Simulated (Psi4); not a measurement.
# CAM-B3LYP/def2-SVPD run of BHOF2 (difluorohydroxyborane)

Aim: the vertical singlet–triplet gap of BHOF2 (difluorohydroxyborane) at CAM-B3LYP/def2-SVPD, from 2 runs. 

The results are computed with Psi4 1.11.

1 further run of the same task is left out (it didn't finish).

## Step 1: The molecule

The species is BHOF2 (5 atoms), meant as a singlet with charge 0. SMILES: `OB(F)F`. Geometry: relaxed at PBE0-D4/def2-TZVP.

Bond lengths: O1–B2 1.345 Å, B2–F3 1.317 Å, B2–F4 1.327 Å, O1–H5 0.960 Å. Angles: O1–B2–F3 119.5°, O1–B2–F4 122.2°, F3–B2–F4 118.3°, B2–O1–H5 113.5°.

## Step 2: A single-point energy at CAM-B3LYP/def2-SVPD

The input, calc.in:

```
memory 2200 mb

molecule {
  0 1
  O
  B 1 1.345398
  F 2 1.317024 1 119.47341
  F 2 1.327459 3 118.28701 1 179.99915
  H 1 0.960066 2 113.46811 3 -179.99792
  symmetry c1
}

set globals {
  basis                def2-SVPD
  reference            rks
  puream               true
  e_convergence        1e-09
  d_convergence        1e-08
  scf_type             pk
  dft_radial_points    99
  dft_spherical_points 590
}

energy_value, wavefunction = energy('cam-b3lyp', return_wfn=True)
oeprop(wavefunction, 'LOWDIN_CHARGES', 'MULLIKEN_CHARGES', 'DIPOLE')
```

Launch:

```sh
$ psi4 -i calc.in -o calc.out -n 1
```

calc.out:

```text
[...]
  Running in c1 symmetry.
[...]
  Nuclear repulsion =  112.725604400743080
[...]
  Multiplicity = 1
[...]
  Nalpha       = 16
  Nbeta        = 16
[...]
    Number of basis functions: 97
[...]
   @RKS iter   1:  -300.07097734085681   -4.69357e-01   7.55102e-03 DIIS/ADIIS
[...]
   @RKS iter  11:  -300.25480240219503   -1.30740e-12   2.70581e-09 DIIS
[...]
    Orbital Energies [Eh]
    ---------------------
    Doubly Occupied:
       1A    -24.798398     2A    -24.792231     3A    -19.264754
       4A     -6.973724     5A     -1.317573     6A     -1.286666
       7A     -1.137314     8A     -0.690058     9A     -0.655935
      10A     -0.624410    11A     -0.589209    12A     -0.549327
      13A     -0.525440    14A     -0.512368    15A     -0.477421
      16A     -0.457307
[...]
  @RKS Final Energy:  -300.25480240219503
   => Energetics <=
    Nuclear Repulsion Energy =            112.7256044007430802
    One-Electron Energy =                -639.3771401484862054
    Two-Electron Energy =                 251.5463128848564054
    DFT Exchange-Correlation Energy =     -25.1495795393083732
    Empirical Dispersion Energy =           0.0000000000000000
    VV10 Nonlocal Energy =                  0.0000000000000000
    Total Energy =                       -300.2548024021950255
[...]
 Multipole Moments:
 ------------------------------------------------------------------------------------
     Multipole            Electronic (a.u.)      Nuclear  (a.u.)        Total (a.u.)
 ------------------------------------------------------------------------------------
 L = 1.  Multiply by 2.5417464519 to convert [e a0] to [Debye]
 Dipole X            :         -0.0000067            0.0000378            0.0000311
 Dipole Y            :         -0.2522157            0.8605478            0.6083321
 Dipole Z            :          2.3198233           -2.8334913           -0.5136680
 Magnitude           :                                                    0.7961927
[...]
  Mulliken Charges: (a.u.)
   Center  Symbol    Alpha    Beta     Spin     Total
       1     O     4.13229  4.13229  0.00000 -0.26459
       2     B     2.07375  2.07375  0.00000  0.85250
       3     F     4.66911  4.66911  0.00000 -0.33822
       4     F     4.68188  4.68188  0.00000 -0.36377
       5     H     0.44296  0.44296  0.00000  0.11408
   Total alpha = 16.00000, Total beta = 16.00000, Total charge = -0.00000
  Lowdin Charges: (a.u.)
   Center  Symbol    Alpha    Beta     Spin     Total
       1     O     3.96532  3.96532  0.00000  0.06937
[...]
```

Wall time 19 s (1 thread of Intel Xeon Platinum 8259CL at 2.50GHz (Skylake/Cascade Lake), shared host); peak memory 1.2 GiB.

## Step 3: The triplet

The input, calc.dat:

```
memory 2.2 GB

molecule {
  0 3
  O
  B 1 1.345398
  F 2 1.317024 1 119.47341
  F 2 1.327459 3 118.28701 1 179.99915
  H 1 0.960066 2 113.46811 3 -179.99792
  symmetry c1
  no_reorient
  no_com
}

set {
  basis                def2-SVPD
  reference            uks
  puream               true
  e_convergence        1e-09
  d_convergence        1e-08
  scf_type             pk
  dft_radial_points    99
  dft_spherical_points 590
  maxiter              100
}

result, w = energy('cam-b3lyp', return_wfn=True)
oeprop(w, 'LOWDIN_CHARGES', 'QUADRUPOLE', 'MAYER_INDICES')
```

Launch:

```sh
$ psi4 calc.dat calc.out -n 1
```

calc.out:

```text
[...]
  Running in c1 symmetry.
[...]
  Nuclear repulsion =  112.725604400743080
[...]
  Multiplicity = 3
[...]
  Nalpha       = 17
  Nbeta        = 15
[...]
    Number of basis functions: 97
[...]
   @UKS iter   1:  -299.73609193928490   -1.34471e-01   5.86343e-03 ADIIS/DIIS
[...]
   @UKS iter  26:  -299.86571363527264   -3.92220e-11   9.57581e-09 DIIS
[...]
   @S^2 Observed:                2.009028497E+00
[...]
    Orbital Energies [Eh]
    ---------------------
    Alpha Occupied:
       1A    -24.847088     2A    -24.762440     3A    -19.358924
       4A     -6.884152     5A     -1.342223     6A     -1.267603
       7A     -1.211719     8A     -0.734818     9A     -0.684253
      10A     -0.647722    11A     -0.606792    12A     -0.590619
      13A     -0.567602    14A     -0.540979    15A     -0.508118
      16A     -0.504540    17A     -0.094767
    Alpha Virtual:
      18A     -0.000533    19A      0.063569    20A      0.091752
      21A      0.111259    22A      0.130091    23A      0.141122
      24A      0.156013    25A      0.196339    26A      0.200353
[...]
  @UKS Final Energy:  -299.86571363527264
   => Energetics <=
    Nuclear Repulsion Energy =            112.7256044007430802
    One-Electron Energy =                -638.7350373661342928
    Two-Electron Energy =                 251.2496982706917947
    DFT Exchange-Correlation Energy =     -25.1059789405732516
    Empirical Dispersion Energy =           0.0000000000000000
    VV10 Nonlocal Energy =                  0.0000000000000000
    Total Energy =                       -299.8657136352726411
[...]
 Multipole Moments:
 ------------------------------------------------------------------------------------
     Multipole            Electronic (a.u.)      Nuclear  (a.u.)        Total (a.u.)
 ------------------------------------------------------------------------------------
 L = 1.  Multiply by 2.5417464519 to convert [e a0] to [Debye]
 Dipole X            :         -0.0000549            0.0000378           -0.0000172
 Dipole Y            :         -0.0188892            0.8605478            0.8416586
 Dipole Z            :          1.6664592           -2.8334913           -1.1670321
 Magnitude           :                                                    1.4388721
 L = 2.  Multiply by 1.3450342976 to convert [e a0^2] to [Debye ang]
 Quadrupole XX       :        -17.1115361            0.0000000          -17.1115361
 Quadrupole XY       :          0.0005771           -0.0005150            0.0000621
[...]
```

It took 61 s on 1 thread of Intel Xeon Platinum 8259CL at 2.50GHz (Skylake/Cascade Lake), shared host; peak memory 1.2 GiB.

## Step 4: Results

At CAM-B3LYP/def2-SVPD:

| quantity | value |
| --- | --- |
| singlet: total energy | -300.25480 Eh |
| singlet: dipole moment | 2.02 D |
| singlet: HOMO energy | -12.44 eV |
| singlet: LUMO energy | 0.37 eV |
| singlet: HOMO–LUMO gap | 12.81 eV |
| triplet: total energy | -299.86571 Eh |
| triplet: dipole moment | 3.66 D |
| triplet: HOMO energy (highest over α and β) | -2.58 eV |
| triplet: ⟨S²⟩ | 2.009 |
| vertical energy of the triplet above the singlet | 10.588 eV |

At this shape the triplet lies 10.59 eV (1022 kJ/mol) above the singlet.
